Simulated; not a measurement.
# BW2: one candidate of a structure search, part 4 of 4

Where does this trial cell of BW2 go when cell and atoms are let free?

DFT PBE, scalar-relativistic, plane waves, PAW. The steps go on from the part before.

## Step 5: Changed: xc revpbe

input.yaml

```yaml
crystal:
  lattice:
    - [-2.6237125555, 2.7275750139, 3.2852167038]
    - [2.6237125555, -2.7275750139, 3.2852167038]
    - [2.6237125555, 2.7275750139, -3.2852167038]
  atoms:
    - { symbol: B, position: [0.0, 0.8261988779, 0.8261988779] }
    - { symbol: B, position: [0.0, 0.1738011221, 0.1738011221] }
    - { symbol: W, position: [0.0, 0.0, 0.5] }
    - { symbol: W, position: [0.5, 0.0, 0.0] }
    - { symbol: W, position: [0.0, 0.5, 0.0] }
    - { symbol: W, position: [0.5, 0.5, 0.5] }
basis:
  ecutwfc: 420
kpoints:
  mp_grid: { grid: [10, 10, 10] }
hamiltonian:
  xc: revpbe
scf:
  occupations: { method: gaussian, width: 0.1 }
output:
  forces: true
  eigenvalues: true
  stress: true
```

Launch:

```console
> dft run input.yaml --threads 1 --pin off --max-ram 2560MiB --backend cpu --events-out ev --progress --plain --runs-dir out
```

Output, cut to the lines that bear on the results:

```text
Warning: RAYON_NUM_THREADS=1 ignored (pool sized by the plan → 1); use --threads N
[...]
Pseudopotentials: kind: paw
Pseudopotential: B, paw, valence charge 3, recommended cutoff 420 eV (normal), B.paw
Pseudopotential: W, paw, valence charge 14, recommended cutoff 420 eV (normal), W.paw
Functional definition: revPBE
[...]
Crystal: 6 atoms, lattice volume = 94.041 Å³
[...]
  atom   3  W      0.00000000    -0.00000000     0.00000000
  atom   4  W      0.00000000     0.00000000     0.00000000
  atom   5  W      0.00000000     0.00000000     0.00000000
  atom   6  W      0.00000000     0.00000000     0.00000000
[...]
--- Stress (GPa, compression-positive) ---
        2.194495       0.000000       0.000000
        0.000000       2.268650       0.000000
        0.000000       0.000000       1.928263
  P = ⅓ Tr σ = 2.1305 GPa (21.305 kbar)
--- Band table (eV; the first three rows and the last of 171) ---
[...]
```

Wall time 65 s (1 thread of Intel Xeon at 2.50GHz (Skylake/Cascade Lake), shared host); peak memory 0.68 GiB.

| run | ending | energy change | pressure (GPa) | gap (eV) | force (eV/Å) | cycles | time |
| --- | --- | --- | --- | --- | --- | --- | --- |
| step 4 | converged | - | 0.0 | 0.00 | 0.00 | - | 7.7 min |
| variant | converged | not comparable | 2.1 | 0.00 | 0.03 | 6 | 65 s |

Total energies don't compare across a change of functional; the pressure goes from 0.0 to 2.1 GPa and the largest force goes from 0.00 to 0.03 eV/Å. At this fixed cell a higher pressure means that this functional prefers a larger volume than the reference.

## Step 6: Results

This closing draws on all 4 parts. Changes of volume or cell count from the first structure of part 1.

| quantity | value |
| --- | --- |
| symmetry at the end (tolerance 0.05 Å) | space group Immm (No. 71) |
| conventional cell | a = 5.247 Å, b = 5.455 Å, c = 6.570 Å, α = 90.00°, β = 90.00°, γ = 90.00° |
| volume | 15.67 Å³/atom |
| energy over the elements | +1.26 eV/atom |
| gap on the mesh | none (metal) |

In words: The space group Immm (No. 71) is kept, and the volume per atom shrinks by 3.7 % from the first guess. The formation energy is positive, so the separate elements lie lower. No finished test with a distortion of lower symmetry is shown, so the end may be a saddle point. The runs treat W without spin-orbit coupling.
